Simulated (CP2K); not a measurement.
# C2H4BFO2 (SMILES BC(F)OC=O) at MNDO, part 2 of 2

CP2K 2026.2. Earlier steps stand in the parts before.

## (3) The distorted shape at the same level

Input file mol.inp:

```
&GLOBAL
  PROJECT mol
  RUN_TYPE ENERGY
  PRINT_LEVEL MEDIUM
&END GLOBAL

&FORCE_EVAL
  METHOD Quickstep
  &DFT
    &QS
      METHOD MNDO
      EPS_DEFAULT 1.0E-10
      &SE
        &COULOMB
          CUTOFF [angstrom] 50
          RC_RANGE [angstrom] 0
        &END COULOMB
        &EXCHANGE
          CUTOFF [angstrom] 50
          RC_RANGE [angstrom] 0
        &END EXCHANGE
      &END SE
    &END QS
    &POISSON
      PERIODIC NONE
      POISSON_SOLVER ANALYTIC
    &END POISSON
    &SCF
      SCF_GUESS ATOMIC
      EPS_SCF 1.0E-06
      MAX_SCF 100
      ADDED_MOS 8
      &DIAGONALIZATION
        ALGORITHM STANDARD
      &END DIAGONALIZATION
      &MIXING
        METHOD DIRECT_P_MIXING
        ALPHA 0.4
      &END MIXING
    &END SCF
    &PRINT
      &MOMENTS
        PERIODIC F
        REFERENCE COM
        MAX_MOMENT 1
      &END MOMENTS
      &MO ON
        ENERGIES T
        OCCUPATION_NUMBERS T
        NDIGITS 6
        &EACH
          QS_SCF 0
        &END EACH
        ADD_LAST NUMERIC
      &END MO
      &HIRSHFELD OFF
      &END HIRSHFELD
    &END PRINT
  &END DFT
  &SUBSYS
    &CELL
      ABC 18.1 21.1 19.5
      PERIODIC NONE
    &END CELL
    &COORD
      B      0.001247    -1.990636     0.413522
      C     -0.216203    -0.466196     0.755852
      F      0.129097    -0.096486     2.038282
      O      0.427427     0.454804    -0.112138
      C     -0.303253     1.449234    -0.607458
      O     -1.476283     1.607944    -0.465248
      H      0.054947    -2.296216    -0.707738
      H      0.036717    -2.758436     1.285802
      H     -1.312523    -0.279236     0.690962
      H      0.585390     2.327050    -1.412780
    &END COORD
    &TOPOLOGY
      &CENTER_COORDINATES
      &END CENTER_COORDINATES
    &END TOPOLOGY
  &END SUBSYS
&END FORCE_EVAL
```

Run with:

```bash
OMP_NUM_THREADS=1 cp2k.psmp mol.inp > mol.out
```

Standard output:

```text
CP2K| version string:                                       CP2K version 2026.2
 CP2K| Input file name                                                   mol.inp

 GLOBAL| Basis set file name                                           BASIS_SET
 GLOBAL| Potential file name                                           POTENTIAL
 GLOBAL| Coordinate file name                                      __STD_INPUT__
 GLOBAL| Method name                                                        CP2K
 GLOBAL| Project name                                                        mol
 GLOBAL| Run type                                                         ENERGY
 GLOBAL| FFT library                                                       FFTW3
 GLOBAL| Diagonalization library                                       ScaLAPACK
 GLOBAL| Global print level                                               MEDIUM
 GLOBAL| Total number of message passing processes                             1
 GLOBAL| Number of threads for this process                                    1
 GLOBAL| CPU model name                                                  UNKNOWN

 CELL| Volume [angstrom^3]:                                          7447.245000
 CELL| Vector a [angstrom]:      18.100     0.000     0.000   |a| =    18.100000
 CELL| Vector b [angstrom]:       0.000    21.100     0.000   |b| =    21.100000
 CELL| Vector c [angstrom]:       0.000     0.000    19.500   |c| =    19.500000
 CELL| Angle (b,c), alpha [degree]:                                    90.000000
 CELL| Angle (a,c), beta  [degree]:                                    90.000000
 CELL| Angle (a,b), gamma [degree]:                                    90.000000
 CELL| Numerically orthorhombic:                                             YES
 CELL| Periodicity                                                          NONE

 GENERATE|  Preliminary Number of Bonds generated:                             0
 GENERATE|  Achieved consistency in connectivity generation.

                                   2008 - 2015

 SEMIEMPIRICAL|                             Coulomb Integral cutoff/taper values
 SEMIEMPIRICAL| Cutoff [a.u.]                                             94.486
 SEMIEMPIRICAL| Taper  [a.u.]                                             94.486
 SEMIEMPIRICAL| Range  [a.u.]                                              0.000

 SEMIEMPIRICAL|                            Exchange Integral cutoff/taper values
 SEMIEMPIRICAL| Cutoff [a.u.]                                             94.486
 SEMIEMPIRICAL| Taper  [a.u.]                                             94.486
 SEMIEMPIRICAL| Range  [a.u.]                                              0.000

 ATOMIC KIND INFORMATION

  1. Atomic kind: B                                     Number of atoms:       1

     Orbital Basis Set                                              Boron_STO-6G

       Number of orbital shell sets:                                           2
       Number of orbital shells:                                               2
       Number of primitive Cartesian functions:                               12
       Number of Cartesian basis functions:                                    4
       Number of spherical basis functions:                                    4
       Norm type:                                                              2

     AE Potential information for                                          Boron
       Gaussian exponent of the core charge distribution:               2.974420
       Electronic configuration (s p d ...):                       2   1   0   0

  2. Atomic kind: C                                     Number of atoms:       2

     Orbital Basis Set                                             Carbon_STO-6G

       Number of orbital shell sets:                                           2
       Number of orbital shells:                                               2
       Number of primitive Cartesian functions:                               12
       Number of Cartesian basis functions:                                    4
       Number of spherical basis functions:                                    4
       Norm type:                                                              2

     AE Potential information for                                         Carbon
       Gaussian exponent of the core charge distribution:               3.373250
       Electronic configuration (s p d ...):                       2   2   0   0

  3. Atomic kind: F                                     Number of atoms:       1

     Orbital Basis Set                                           Fluorine_STO-6G

       Number of orbital shell sets:                                           2
       Number of orbital shells:                                               2
       Number of primitive Cartesian functions:                               12
       Number of Cartesian basis functions:                                    4
       Number of spherical basis functions:                                    4
       Norm type:                                                              2

     AE Potential information for                                       Fluorine
       Gaussian exponent of the core charge distribution:               3.858025
       Electronic configuration (s p d ...):                       2   5   0   0

  4. Atomic kind: O                                     Number of atoms:       2

     Orbital Basis Set                                             Oxygen_STO-6G

       Number of orbital shell sets:                                           2
       Number of orbital shells:                                               2
       Number of primitive Cartesian functions:                               12
       Number of Cartesian basis functions:                                    4
       Number of spherical basis functions:                                    4
       Norm type:                                                              2

     AE Potential information for                                         Oxygen
       Gaussian exponent of the core charge distribution:               3.753049
       Electronic configuration (s p d ...):                       2   4   0   0

  5. Atomic kind: H                                     Number of atoms:       4

     Orbital Basis Set                                           Hydrogen_STO-6G

       Number of orbital shell sets:                                           1
       Number of orbital shells:                                               1
       Number of primitive Cartesian functions:                                6
       Number of Cartesian basis functions:                                    1
       Number of spherical basis functions:                                    1
       Norm type:                                                              2

     AE Potential information for                                       Hydrogen
       Gaussian exponent of the core charge distribution:              12.500000
       Electronic configuration (s p d ...):                       1   0   0   0

 MOLECULE KIND INFORMATION

 All atoms are their own molecule, skipping detailed information

 TOTAL NUMBERS AND MAXIMUM NUMBERS

  Total number of            - Atomic kinds:                                   5
                             - Atoms:                                         10
                             - Shell sets:                                    16
                             - Shells:                                        16
                             - Primitive Cartesian functions:                 96
                             - Cartesian basis functions:                     28
                             - Spherical basis functions:                     28

  Maximum angular momentum of the orbital basis functions:                     1

 MODULE QUICKSTEP: ATOMIC COORDINATES IN ANGSTROM

   Atom Kind Element         X             Y             Z       Z(eff)     Mass
      1    1 B     5      9.496694      8.775057      9.850771   3.0000  10.8110
      2    2 C     6      9.279244     10.299497     10.193101   4.0000  12.0107
      3    3 F     9      9.624544     10.669207     11.475531   7.0000  18.9984
      4    4 O     8      9.922874     11.220497      9.325111   6.0000  15.9994
      5    2 C     6      9.192194     12.214927      8.829791   4.0000  12.0107
      6    4 O     8      8.019164     12.373637      8.972001   6.0000  15.9994
      7    5 H     1      9.550394      8.469477      8.729511   1.0000   1.0079
      8    5 H     1      9.532164      8.007257     10.723051   1.0000   1.0079
      9    5 H     1      8.182924     10.486457     10.128211   1.0000   1.0079
     10    5 H     1     10.080837     13.092743      8.024469   1.0000   1.0079

 SCF PARAMETERS         Density guess:                                    ATOMIC
                        --------------------------------------------------------
                        max_scf:                                             100
                        max_scf_history:                                       0
                        max_diis:                                              4
                        --------------------------------------------------------
                        eps_scf:                                        1.00E-06
                        eps_scf_history:                                0.00E+00
                        eps_diis:                                       1.00E-01
                        eps_eigval:                                     1.00E-05
                        --------------------------------------------------------
                        level_shift [a.u.]:                             0.000000
                        added MOs                                         8    0
                        --------------------------------------------------------
                        Mixing method:                           DIRECT_P_MIXING
                        --------------------------------------------------------
                        No outer SCF

 PW_GRID| Information for grid number                                          1
 PW_GRID| Cutoff [a.u.]                                                      1.0
 PW_GRID| spherical cutoff:                                                   NO
 PW_GRID|   Bounds   1             -7       7                Points:          15
 PW_GRID|   Bounds   2             -9       8                Points:          18
 PW_GRID|   Bounds   3             -9       8                Points:          18
 PW_GRID| Volume element (a.u.^3)   10.34         Volume (a.u.^3)     50256.5010
 PW_GRID| Grid span                                                    FULLSPACE

 POISSON| Solver                                                        ANALYTIC
 POISSON| Periodicity                                                       NONE

 Extrapolation method: initial_guess

 Number of electrons:                                                         34
 Number of occupied orbitals:                                                 17
 Number of molecular orbitals:                                                25

 Number of orbital functions:                                                 28
 Number of independent orbital functions:                                     28

 SCF WAVEFUNCTION OPTIMIZATION

  Step     Update method      Time    Convergence         Total energy    Change
  ------------------------------------------------------------------------------
     1 P_Mix/Diag. 0.40E+00    0.0     0.76315296       -46.8918273422 -4.69E+01
     2 P_Mix/Diag. 0.40E+00    0.0     0.46969921       -49.7486900413 -2.86E+00
     3 P_Mix/Diag. 0.40E+00    0.0     0.28828841       -51.7648354162 -2.02E+00
     4 P_Mix/Diag. 0.40E+00    0.0     0.18381066       -53.0929338755 -1.33E+00
     5 P_Mix/Diag. 0.40E+00    0.0     0.12058673       -53.9364482463 -8.44E-01
     6 P_Mix/Diag. 0.40E+00    0.0     0.07839708       -54.4612420335 -5.25E-01
     7 DIIS/Diag.  0.10E-01    0.0     0.09404865       -54.7838025867 -3.23E-01
     8 DIIS/Diag.  0.91E-03    0.0     0.00190362       -55.2831143664 -4.99E-01
     9 DIIS/Diag.  0.85E-03    0.0     0.00779299       -55.2831095771  4.79E-06
    10 DIIS/Diag.  0.60E-02    0.0     0.01018238       -55.2828656106  2.44E-04
    11 DIIS/Diag.  0.15E-02    0.0     0.00258232       -55.2831118254 -2.46E-04
    12 DIIS/Diag.  0.19E-03    0.0     0.00057274       -55.2831257380 -1.39E-05
    13 DIIS/Diag.  0.50E-04    0.0     0.00015653       -55.2831262509 -5.13E-07
    14 DIIS/Diag.  0.83E-05    0.0     0.00002519       -55.2831262822 -3.13E-08
    15 DIIS/Diag.  0.27E-05    0.0     0.00000739       -55.2831262839 -1.72E-09
    16 DIIS/Diag.  0.55E-06    0.0     0.00000148       -55.2831262841 -1.77E-10
    17 DIIS/Diag.  0.30E-06    0.0     0.00000038       -55.2831262841 -6.28E-12

  *** SCF run converged in    17 steps ***

  Core-core repulsion energy [eV]:                           2911.72385958644554
  Core Hamiltonian energy [eV]:                             -2463.81292836613238
  Two-electron integral energy [eV]:                        -3904.48260265404679
  Electronic energy [eV]:                                   -4416.05422969315623

  Total energy [eV]:                                        -1504.33037010671046

  Atomic reference energy [eV]:                              1501.09056819573584
  Heat of formation [kcal/mol]:                               -74.71161285329708

 MO| EIGENVALUES AND OCCUPATION NUMBERS
 MO|
 MO|  Index      Eigenvalue [a.u.]        Eigenvalue [eV]             Occupation
 MO|      1              -1.751149             -47.651191               2.000000
 MO|      2              -1.628214             -44.305957               2.000000
 MO|      3              -1.493256             -40.633551               2.000000
 MO|      4              -1.049491             -28.558110               2.000000
 MO|      5              -0.847674             -23.066383               2.000000
 MO|      6              -0.760151             -20.684758               2.000000
 MO|      7              -0.687499             -18.707811               2.000000
 MO|      8              -0.673213             -18.319065               2.000000
 MO|      9              -0.631092             -17.172876               2.000000
 MO|     10              -0.602769             -16.402167               2.000000
 MO|     11              -0.580869             -15.806250               2.000000
 MO|     12              -0.568407             -15.467149               2.000000
 MO|     13              -0.520687             -14.168620               2.000000
 MO|     14              -0.509182             -13.855555               2.000000
 MO|     15              -0.474711             -12.917556               2.000000
 MO|     16              -0.456780             -12.429610               2.000000
 MO|     17              -0.418636             -11.391655               2.000000
 MO|     18              -0.002516              -0.068457               0.000000
 MO|     19               0.024963               0.679277               0.000000
 MO|     20               0.039414               1.072513               0.000000
 MO|     21               0.053912               1.467023               0.000000
 MO|     22               0.114381               3.112456               0.000000
 MO|     23               0.123498               3.360548               0.000000
 MO|     24               0.154342               4.199865               0.000000
 MO|     25               0.187788               5.109982               0.000000
 MO| Sum:                                                              34.000000
 MO| E(Fermi):           -0.418636 a.u.        -11.391655 eV
 MO| Band gap:            0.416120 a.u.         11.323198 eV

 POPULATION ANALYSIS

  # Atom   Element   Kind        Atomic population                    Net charge
       1      B         1                 2.801208                      0.198792
       2      C         2                 3.736116                      0.263884
       5      C         2                 3.672325                      0.327675
       3      F         3                 7.243763                     -0.243763
       4      O         4                 6.298807                     -0.298807
       6      O         4                 6.330955                     -0.330955
       7      H         5                 1.036957                     -0.036957
       8      H         5                 1.028467                     -0.028467
       9      H         5                 0.957837                      0.042163
      10      H         5                 0.893563                      0.106437
 # Total charge                          34.000000                     -0.000000

 SE_DIPOLE| Dipole type                                             non-periodic
 SE_DIPOLE| Moment [a.u.]          -0.25431108       0.46852314       0.64498976
 SE_DIPOLE| Moment [Debye]         -0.64639423       1.19086694       1.63940029
 SE_DIPOLE| Derivative [a.u.]       0.00000000       0.00000000       0.00000000

 ENERGY| Total FORCE_EVAL ( QS ) energy [hartree]            -55.283126284084886

 MEMORY| Estimated peak process memory [MiB]                                 138

 -------------------------------------------------------------------------------
 ----                             MULTIGRID INFO                            ----
 -------------------------------------------------------------------------------
 total grid count     :          2970              cutoff [a.u.]            1.00

 -------------------------------------------------------------------------------
 -                                                                             -
 -                                T I M I N G                                  -
 -                                                                             -
 -------------------------------------------------------------------------------
 SUBROUTINE                       CALLS  ASD         SELF TIME        TOTAL TIME
                                MAXIMUM       AVERAGE  MAXIMUM  AVERAGE  MAXIMUM
 CP2K                                 1  1.0    0.002    0.002    0.026    0.026
 qs_energies                          1  2.0    0.000    0.000    0.020    0.020
 scf_env_do_scf                       1  3.0    0.000    0.000    0.019    0.019
 scf_env_do_scf_inner_loop           17  4.0    0.001    0.001    0.019    0.019
 qs_scf_new_mos                      17  5.0    0.000    0.000    0.013    0.013
 calculate_dm_sparse                 17  6.0    0.000    0.000    0.008    0.008
 cp_dbcsr_plus_fm_fm_t               17  7.0    0.000    0.000    0.008    0.008
 dbcsr_multiply_generic              17  8.0    0.000    0.000    0.006    0.006
 qs_ks_update_qs_env                 17  5.0    0.000    0.000    0.004    0.004
 rebuild_ks_matrix                   17  6.0    0.000    0.000    0.004    0.004
 build_se_fock_matrix                17  7.0    0.000    0.000    0.004    0.004
 build_fock_matrix_coulomb           17  8.0    0.001    0.001    0.003    0.003
 make_m2s                            34  9.0    0.000    0.000    0.003    0.003
 qs_init_subsys                       1  2.0    0.000    0.000    0.003    0.003
 eigensolver_simple                  17  6.0    0.000    0.000    0.002    0.002
 -------------------------------------------------------------------------------

 -------------------------------------------------------------------------------
```

Wall time 0.2 s (1 thread of Arm Neoverse V2, shared host).

## (4) Summary of results

What follows sums up all 2 parts.

At MNDO:

| quantity | value |
| --- | --- |
| first shape: total energy | -55.33777 Eh |
| first shape: dipole moment | 2.10 D |
| first shape: HOMO energy | -11.93 eV |
| first shape: LUMO energy | 0.01 eV |
| first shape: HOMO–LUMO gap | 11.95 eV |
| first shape: heat of formation | -109.0 kcal/mol |
| distorted shape: total energy | -55.28313 Eh |
| distorted shape: dipole moment | 2.13 D |
| distorted shape: HOMO energy | -11.39 eV |
| distorted shape: LUMO energy | -0.07 eV |
| distorted shape: HOMO–LUMO gap | 11.32 eV |
| distorted shape: heat of formation | -74.7 kcal/mol |
| energy change with the C5–H10 bond stretched from 1.101 to 1.486 Å | 1.487 eV |

What this shows: With the C5–H10 bond stretched from 1.101 to 1.486 Å the energy rises by 1.49 eV (143 kJ/mol). The first shape isn't relaxed at this level, so the change isn't measured from a minimum.
